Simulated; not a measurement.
**CH3Cl2Si (SMILES [CH2][SiH](Cl)Cl) at U-wB97X/6-31G(d) (spherical functions)**

Aim: the vertical ionisation energy of CH3Cl2Si at U-wB97X/6-31G* (spherical functions), from 2 runs. 

The results are computed with an electronic-structure code.

58 further runs of the same task are left out: 2 that didn't finish, 56 set aside as unsound or not needed. Runs told in other sessions of the task aren't counted.

### Step 1. Starting point

The species is CH3Cl2Si (7 atoms), meant as a doublet with charge 0. SMILES: `[CH2][SiH](Cl)Cl`. The shape is that of a PBE0-D4/def2-TZVP optimisation. This is one conformer, not always the lowest.

Bond lengths: C1–Si2 1.823 Å, Si2–Cl3 2.049 Å, Si2–Cl4 2.049 Å, C1–H5 1.085 Å, C1–H6 1.085 Å, Si2–H7 1.475 Å. Angles: C1–Si2–Cl3 110.0°, C1–Si2–Cl4 110.0°, Cl3–Si2–Cl4 107.9°, C1–Si2–H7 112.5°, Cl3–Si2–H7 108.1°, Cl4–Si2–H7 108.2°, Si2–C1–H5 122.1°, Si2–C1–H6 122.1°, H5–C1–H6 115.8°.

### Step 2. The energy at U-wB97X/6-31G(d) (spherical functions)

File in.yaml:

```yaml
crystal:
  periodic: [false, false, false]
  atoms:
    - {symbol: C, position_ang: [-0.692700, 0.892600, 0.197500]}
    - {symbol: Si, position_ang: [0.466300, -0.499500, -0.003900]}
    - {symbol: Cl, position_ang: [1.593800, -0.235400, -1.694300]}
    - {symbol: Cl, position_ang: [-0.574000, -2.252500, -0.209200]}
    - {symbol: H, position_ang: [-1.447700, 1.127200, -0.545500]}
    - {symbol: H, position_ang: [-0.668800, 1.540600, 1.067500]}
    - {symbol: H, position_ang: [1.384500, -0.641000, 1.142000]}
basis:
  gaussian:
    orbitals: 6-31G_st_-spherical.json
magnetization:
  spin_polarized: true
  initial_magnetization: 1
hamiltonian:
  xc: {name: wB97X}
accuracy: high
output:
  orbitals: {seedname: orbitals}
```

The basis set 6-31G* is read from a file made from the Basis Set Exchange's data (not shown).

Started as:

```
$ dft run in.yaml --threads 1 --pin off --max-ram 3480MiB --events-out events.jsonl --progress --plain --runs-dir runs
```

Output:

```text
Warning: RAYON_NUM_THREADS=1 ignored (pool sized by the plan → 1); use --threads N
Functional definition: wB97X
  name "wB97X"
  parameter omega = 0.3/bohr
  parameter cx = 0.157706
  parameter cx1 = 0.726479
  parameter cx2 = 1.04760
  parameter cx3 = -5.70635
  parameter cx4 = 13.2794
  parameter css1 = -4.33879
  parameter css2 = 18.2308
  parameter css3 = -31.7430
  parameter css4 = 17.2901
  parameter cos1 = 2.37031
  parameter cos2 = -11.3995
  parameter cos3 = 6.58405
  parameter cos4 = -3.78132
  exchange = spin_sum(e_x_unif_sr(omega)*poly(b97_u_x, 1 - cx, cx1, cx2, cx3, cx4)) + cx*exact_x_sr(omega)
      + exact_x_lr(omega)
  correlation = spin_sum(e_c_pw_same_spin*poly(b97_u_same, 1, css1, css2, css3, css4))
      + integral(e_c_pw_opposite_spin*poly(b97_u_opposite, 1, cos1, cos2, cos3, cos4))
1599 factors; integrals over basis functions are off by at most 3.7e-9 eV
352 factors; integrals over basis functions are off by at most 2.1e-9 eV
mean field evaluation 1: about -34006.4541 eV, gradient 1.5e1 eV
mean field evaluation 2: about -34007.3545 eV, gradient 8.5e0 eV
mean field evaluation 4: about -34007.7435 eV, gradient 2.8e-1 eV
mean field evaluation 8: about -34007.8577 eV, gradient 1.6e-2 eV
mean field evaluation 16: about -34007.8577 eV, gradient 2.2e-5 eV
mean field -34007.85768867 eV, -1249.7657187048 hartree, gradient 9.6e-8 eV, S^2 0.753785; 0 other end points of the search recorded, 0 dependent functions left out
reference -34007.85768609 eV, -1249.7657186099 hartree; 29, 28 occupied and 45, 46 virtual orbitals, 1599 factors
Total energy: -34007.85768609 eV, -1249.7657186099 hartree
```

Run time: 45 s. Hardware: 1 thread of Arm Neoverse V2, shared host; peak memory 0.78 GiB.

### Step 3. The singlet cation

File molecule.yaml:

```yaml
crystal:
  periodic: [false, false, false]
  atoms:
    - {symbol: C, position_ang: [-0.692700, 0.892600, 0.197500]}
    - {symbol: Si, position_ang: [0.466300, -0.499500, -0.003900]}
    - {symbol: Cl, position_ang: [1.593800, -0.235400, -1.694300]}
    - {symbol: Cl, position_ang: [-0.574000, -2.252500, -0.209200]}
    - {symbol: H, position_ang: [-1.447700, 1.127200, -0.545500]}
    - {symbol: H, position_ang: [-0.668800, 1.540600, 1.067500]}
    - {symbol: H, position_ang: [1.384500, -0.641000, 1.142000]}
basis:
  gaussian:
    orbitals: 6-31G_st_-spherical.json
output: {orbitals: {seedname: orbitals}}
hamiltonian:
  xc: {name: wB97X}
total_charge: 1
accuracy: high
```

The basis set 6-31G* is read from a file made from the Basis Set Exchange's data (not shown).

Started as:

```
$ dft run molecule.yaml --threads 1 --pin off --max-ram 3480MiB --events-out events.jsonl --progress --plain --runs-dir runs
```

Output (excerpt; [...] marks lines left out):

```text
Warning: RAYON_NUM_THREADS=1 ignored (pool sized by the plan → 1); use --threads N
Functional definition: wB97X
  name "wB97X"
[...]
      + exact_x_lr(omega)
[...]
      + integral(e_c_pw_opposite_spin*poly(b97_u_opposite, 1, cos1, cos2, cos3, cos4))
1598 factors; integrals over basis functions are off by at most 3.7e-9 eV
352 factors; integrals over basis functions are off by at most 2.1e-9 eV
[...]
mean field -33997.76908119 eV, -1249.3949692183 hartree, gradient 3.4e-8 eV, S^2 0.000000; 0 other end points of the search recorded, 0 dependent functions left out
reference -33997.76907853 eV, -1249.3949691205 hartree; 28, 28 occupied and 46, 46 virtual orbitals, 1598 factors
Total energy: -33997.76907853 eV, -1249.3949691205 hartree
```

Wall time 31 s (1 thread of Arm Neoverse V2, shared host); peak memory 0.44 GiB.

### Step 4. Outcome

At U-wB97X/6-31G* (spherical functions):

| quantity | value |
| --- | --- |
| doublet CH3Cl2Si: total energy | -1249.76572 Eh |
| doublet CH3Cl2Si: HOMO energy (highest over α and β) | -9.99 eV |
| doublet CH3Cl2Si: LUMO energy (lowest over α and β) | -0.92 eV |
| doublet CH3Cl2Si: ⟨S²⟩ | 0.754 |
| singlet cation: total energy | -1249.39497 Eh |
| singlet cation: HOMO energy | -16.68 eV |
| singlet cation: LUMO energy | -9.89 eV |
| singlet cation: HOMO–LUMO gap | 6.79 eV |
| vertical ionisation energy (to the singlet cation) | 10.089 eV |

In words: The vertical ionisation energy comes to 10.09 eV (233 kcal/mol).
